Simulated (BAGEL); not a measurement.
# SiH4O4 (SMILES O[Si](O)(O)O) at HF/def2-SVP (density fitting with cc-pvqz-jkfit)

Aim: the vertical singlet–triplet gap of SiH4O4 at HF/def2-SVP (density fitting with cc-pvqz-jkfit), from 2 runs. 

The calculation is run with BAGEL 1.2.2.

### Step 1. The structure to begin with

SiH4O4: 9 atoms, total charge 0, spin state singlet. As SMILES, `O[Si](O)(O)O`. Geometry: relaxed at PBE0-D4/def2-TZVP. This is one conformer, not always the lowest.

Bond lengths: O1–Si2 1.631 Å, Si2–O3 1.631 Å, Si2–O4 1.631 Å, Si2–O5 1.631 Å, O1–H6 0.958 Å, O3–H7 0.958 Å, O4–H8 0.958 Å, O5–H9 0.958 Å. Angles: O1–Si2–O3 106.4°, O1–Si2–O4 115.8°, O1–Si2–O5 106.4°, O3–Si2–O4 106.4°, O3–Si2–O5 115.8°, O4–Si2–O5 106.4°, Si2–O1–H6 116.6°, Si2–O3–H7 116.6°, Si2–O4–H8 116.6°, Si2–O5–H9 116.6°.

### Step 2. The energy at HF/def2-SVP (density fitting with cc-pvqz-jkfit)

The input, calc.json:

```json
{ "bagel": [

{
  "title": "molecule",
  "basis": "svp",
  "df_basis": "cc-pvqz-jkfit",
  "angstrom": "true",
  "geometry": [
    { "atom": "O", "xyz": [   -0.969050,    0.776350,   -1.057560 ] },
    { "atom": "Si", "xyz": [    0.000010,    0.000030,   -0.000040 ] },
    { "atom": "O", "xyz": [    1.527610,    0.433680,   -0.372150 ] },
    { "atom": "O", "xyz": [   -0.043140,   -1.629280,   -0.059900 ] },
    { "atom": "O", "xyz": [   -0.515400,    0.419370,    1.489460 ] },
    { "atom": "H", "xyz": [   -0.639460,    0.869750,   -1.952330 ] },
    { "atom": "H", "xyz": [    2.226280,   -0.135170,   -0.046190 ] },
    { "atom": "H", "xyz": [   -0.768040,   -2.056130,    0.398680 ] },
    { "atom": "H", "xyz": [   -0.818790,    1.321420,    1.600040 ] }
  ]
},
{ "title": "hf" },
{ "title": "print", "file": "orbitals.molden", "orbitals": "true" }

]}
```

Command:

```
$ BAGEL_NUM_THREADS=1 BAGEL calc.json > calc.out
```

Log:

```text
* using 1 threads per process

  ===============================================================
  ===============================================================

  *** Geometry ***

  { "atom" : "O", "xyz" : [     -1.831239,      1.467089,     -1.998499 ] },
  { "atom" : "Si", "xyz" : [      0.000019,      0.000057,     -0.000076 ] },
  { "atom" : "O", "xyz" : [      2.886765,      0.819536,     -0.703262 ] },
  { "atom" : "O", "xyz" : [     -0.081523,     -3.078893,     -0.113195 ] },
  { "atom" : "O", "xyz" : [     -0.973965,      0.792494,      2.814671 ] },
  { "atom" : "H", "xyz" : [     -1.208404,      1.643589,     -3.689369 ] },
  { "atom" : "H", "xyz" : [      4.207059,     -0.255434,     -0.087286 ] },
  { "atom" : "H", "xyz" : [     -1.451385,     -3.885523,      0.753396 ] },
  { "atom" : "H", "xyz" : [     -1.547289,      2.497122,      3.023637 ] },

  Number of auxiliary basis functions:      776

  Since a DF basis is specified, we compute 2- and 3-index integrals:
    o Being stored without compression. Storage requirement is 0.055 GB

  Number of basis functions:       94
  Number of electrons      :       50

    * METHOD: MOLECULE                             0.61

  *** RHF ***

  === Nuclear Repulsion ===
   269.9772670059

      * DIIS with orbital gradients will be used.

  === RHF iteration (svp) ===
      0       -590.19659017          0.02494080           0.14
      1       -590.46729817          0.01464673           0.13
      2       -590.58958742          0.00096460           0.13
      3       -590.59043823          0.00014184           0.14
      4       -590.59045927          0.00003077           0.13
      5       -590.59046055          0.00000645           0.14
      6       -590.59046062          0.00000151           0.14
      7       -590.59046062          0.00000036           0.15
      8       -590.59046062          0.00000013           0.15
      9       -590.59046062          0.00000004           0.13
     10       -590.59046062          0.00000001           0.14
     11       -590.59046062          0.00000000           0.14
    * SCF iteration converged.

    * Permanent dipole moment:
           (    0.000009,     0.000160,    -0.000235) a.u.

    * METHOD: HF                                   2.06

    * METHOD: PRINT                                0.02

  ===============================================================
```

It took 4.8 s on 1 thread of Intel Xeon 6975P-C (Granite Rapids), shared host; peak memory 0.19 GiB.

### Step 3. The triplet

The input, hf.json:

```json
{ "bagel": [

{
  "title": "molecule",
  "basis": "svp",
  "df_basis": "cc-pvqz-jkfit",
  "angstrom": true,
  "geometry": [
    { "atom": "O", "xyz": [      -0.969050,       0.776350,      -1.057560 ] },
    { "atom": "Si", "xyz": [       0.000010,       0.000030,      -0.000040 ] },
    { "atom": "O", "xyz": [       1.527610,       0.433680,      -0.372150 ] },
    { "atom": "O", "xyz": [      -0.043140,      -1.629280,      -0.059900 ] },
    { "atom": "O", "xyz": [      -0.515400,       0.419370,       1.489460 ] },
    { "atom": "H", "xyz": [      -0.639460,       0.869750,      -1.952330 ] },
    { "atom": "H", "xyz": [       2.226280,      -0.135170,      -0.046190 ] },
    { "atom": "H", "xyz": [      -0.768040,      -2.056130,       0.398680 ] },
    { "atom": "H", "xyz": [      -0.818790,       1.321420,       1.600040 ] }
  ]
},

{ "title": "uhf", "charge": 0, "nopen": 2 },

{ "title": "print", "file": "orbitals.molden", "orbitals": true }

]}
```

Command:

```
$ BAGEL_NUM_THREADS=1 BAGEL hf.json > hf.out
```

Log:

```text
* using 1 threads per process

  ===============================================================
  ===============================================================

  *** Geometry ***

  { "atom" : "O", "xyz" : [     -1.831239,      1.467089,     -1.998499 ] },
  { "atom" : "Si", "xyz" : [      0.000019,      0.000057,     -0.000076 ] },
  { "atom" : "O", "xyz" : [      2.886765,      0.819536,     -0.703262 ] },
  { "atom" : "O", "xyz" : [     -0.081523,     -3.078893,     -0.113195 ] },
  { "atom" : "O", "xyz" : [     -0.973965,      0.792494,      2.814671 ] },
  { "atom" : "H", "xyz" : [     -1.208404,      1.643589,     -3.689369 ] },
  { "atom" : "H", "xyz" : [      4.207059,     -0.255434,     -0.087286 ] },
  { "atom" : "H", "xyz" : [     -1.451385,     -3.885523,      0.753396 ] },
  { "atom" : "H", "xyz" : [     -1.547289,      2.497122,      3.023637 ] },

  Number of auxiliary basis functions:      776

  Since a DF basis is specified, we compute 2- and 3-index integrals:
    o Being stored without compression. Storage requirement is 0.055 GB

  Number of basis functions:       94
  Number of electrons      :       50

    * METHOD: MOLECULE                             0.75

  *** Open-shell HF ***

  === Nuclear Repulsion ===
   269.9772670059

      * DIIS with orbital gradients will be used.

  === UHF iteration (svp) ===
      0       -589.87081952          0.04133916           0.35
      1       -590.09629173          0.02466074           0.34
      2       -590.16467950          0.01477423           0.38
      3       -590.20237275          0.00188543           0.35
      4       -590.21190854          0.00225900           0.32
      5       -590.21540864          0.00205218           0.36
      6       -590.23061109          0.00190726           0.38
      7       -590.22983669          0.00115188           0.39
      8       -590.23166101          0.00028143           0.39
      9       -590.23178667          0.00024575           0.36
[... 46 lines of this table left out ...]
     56       -590.23192594          0.00000006           0.38
     57       -590.23192594          0.00000002           0.35
     58       -590.23192594          0.00000001           0.31
     59       -590.23192594          0.00000001           0.30
    * SCF iteration converged.

    * S^2 (UHF) is 2.0592

    * Permanent dipole moment:
           (   -0.174438,    -0.146857,    -0.192956) a.u.

    * METHOD: UHF                                 21.17

    * METHOD: PRINT                                0.02

  ===============================================================
```

Wall time 24 s (1 thread of Intel Xeon 6975P-C (Granite Rapids), shared host); peak memory 0.19 GiB.

### Step 4. Outcome

At HF/def2-SVP (density fitting with cc-pvqz-jkfit):

| quantity | value |
| --- | --- |
| singlet: total energy | -590.59046 Eh |
| singlet: dipole moment | 0.00 D |
| singlet: HOMO energy | -13.55 eV |
| singlet: LUMO energy | 4.31 eV |
| singlet: HOMO–LUMO gap | 17.86 eV |
| triplet: total energy | -590.23193 Eh |
| triplet: dipole moment | 0.76 D |
| triplet: ⟨S²⟩ | 2.059 |
| vertical energy of the triplet above the singlet | 9.756 eV |

At this shape the triplet lies 9.76 eV (225 kcal/mol) above the singlet.
